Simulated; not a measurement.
# C2H7BSe, SMILES CCB[SeH]: a geometry optimisation

With the program, Python API.

Run as a notebook:

```python
import dft as az
import numpy as np
import pandas as pd
```

```python
GEOMETRY = """
C    -0.55800    1.26320    0.01610
C    -0.10540    0.06450    0.73240
B     0.92410   -0.73430   -0.16060
Se    0.47800   -1.58390   -1.88600
H    -1.12830    1.01790   -0.95150
H    -1.32350    1.86760    0.65370
H     0.26480    1.99210   -0.23180
H    -0.91820   -0.58370    0.96200
H     0.38570    0.39050    1.72720
H     2.06310   -0.87990    0.27140
H    -0.01680   -2.87110   -1.11230
"""
```

```python
c2h7bse = az.Crystal.molecule()
for line in GEOMETRY.strip().splitlines():
    symbol, *xyz = line.split()
    c2h7bse = c2h7bse.atom(symbol, [float(v) for v in xyz])
```

```python
calculation = (
    c2h7bse.calculation()
    .basis(gaussian="def2-SVP")
    .functional("pbe0")
)
symbols = [site.symbol for site in c2h7bse.cartesian_sites]
start = np.array([site.position_ang for site in c2h7bse.cartesian_sites], dtype=float)
def progress(event):
    if event["event"] == "relax_step":
        row = event["data"]
        print(f"step {row['step']:3d}  E = {row['lagrangian_ev']:.6f} eV  max force {row['allowed_force_max_ev_ang']:.4f} eV/A")
```

```python
report = calculation.relax(force_tolerance=0.01).session().plan().execute(on_event=progress).report
end = np.array(report["positions_ang"])

print("reference energy %16.6f eV" % report["reference_energy_ev"])
print("total energy     %16.6f eV" % report["free_energy_ev"])
print("occupied (up, down):", report["n_occupied"], " virtual:", report["n_virtual"], " frozen:", report["n_frozen"])
```

    step   1  E = -68192.154602 eV  max force 2.7462 eV/A
    step   2  E = -68192.510651 eV  max force 1.0527 eV/A
    step   3  E = -68192.606531 eV  max force 0.4589 eV/A
    step   4  E = -68192.711840 eV  max force 0.6570 eV/A
    step   5  E = -68192.848571 eV  max force 1.3234 eV/A
    step   6  E = -68193.053899 eV  max force 1.2276 eV/A
    step   7  E = -68193.191578 eV  max force 0.9686 eV/A
    step   8  E = -68193.302118 eV  max force 0.5503 eV/A
    step   9  E = -68193.327893 eV  max force 0.2267 eV/A
    step  10  E = -68193.338702 eV  max force 0.1936 eV/A
    step  11  E = -68193.345802 eV  max force 0.1466 eV/A
    step  12  E = -68193.350021 eV  max force 0.1025 eV/A
    step  13  E = -68193.353838 eV  max force 0.1162 eV/A
    step  14  E = -68193.354190 eV  max force 0.2009 eV/A
    step  15  E = -68193.357991 eV  max force 0.1841 eV/A
    step  16  E = -68193.361622 eV  max force 0.0362 eV/A
    step  17  E = -68193.362927 eV  max force 0.0612 eV/A
    step  18  E = -68193.363395 eV  max force 0.0787 eV/A
    step  19  E = -68193.363641 eV  max force 0.0302 eV/A
    step  20  E = -68193.363464 eV  max force 0.0471 eV/A
    step  21  E = -68193.363741 eV  max force 0.0146 eV/A
    step  22  E = -68193.363767 eV  max force 0.0022 eV/A
    reference energy    -68193.363792 eV
    total energy        -68193.363792 eV
    occupied (up, down): [29, 29]  virtual: [80, 80]  frozen: 0

```python
print("bond        before    after (A)")
for i, j in [(0, 1), (0, 4), (0, 5), (0, 6), (1, 2), (1, 7), (1, 8), (2, 3), (2, 9), (3, 10)]:
    d0, d1 = (np.linalg.norm(xyz[i] - xyz[j]) for xyz in (start, end))
    print(f"{symbols[i]}{i}-{symbols[j]}{j}".ljust(10), f"{d0:8.4f} {d1:8.4f}")
```

    bond        before    after (A)
    C0-C1        1.4679   1.5289
    C0-H4        1.1496   1.1013
    C0-H5        1.1653   1.1011
    C0-H6        1.1268   1.1010
    C1-B2        1.5797   1.5666
    C1-H7        1.0647   1.1029
    C1-H8        1.1563   1.1104
    B2-Se3       1.9743   1.9157
    B2-H9        1.2268   1.2107
    Se3-H10      1.5812   1.4743

```python
charges = report["charge_distribution"]
table = pd.DataFrame({"atom": symbols, "mulliken": charges["mulliken_charges_e"], "lowdin": charges["lowdin_charges_e"]})
print(table.round(3).to_string())
print("dipole (e A):", np.round(charges["dipole_moment_e_ang"], 4) + 0.0)
```

       atom  mulliken  lowdin
    0     C    -0.097   0.023
    1     C    -0.138  -0.029
    2     B    -0.016  -0.428
    3    Se    -0.060   0.347
    4     H     0.050   0.011
    5     H     0.040   0.003
    6     H     0.050   0.013
    7     H     0.045   0.021
    8     H     0.071   0.051
    9     H     0.001  -0.012
    10    H     0.054  -0.002
    dipole (e A): [-0.2158  0.0505  0.1357]

Total energies depend on the basis set; only differences at equal settings carry meaning. The end point is the stationary point reached from this start; no frequency run checks that it is a minimum, and the basis set is modest. The Löwdin charges here are taken after orthogonalising the functions within each atom; they differ from plain Löwdin charges, and their signs can be unphysical. It ran for 110 s on 1 thread of Intel(R) Xeon(R) Platinum 8488C (Sapphire Rapids), with other jobs on the host, peak memory 0.36 GiB.

(Lines on the test bed's own set-up are left out of the output.)
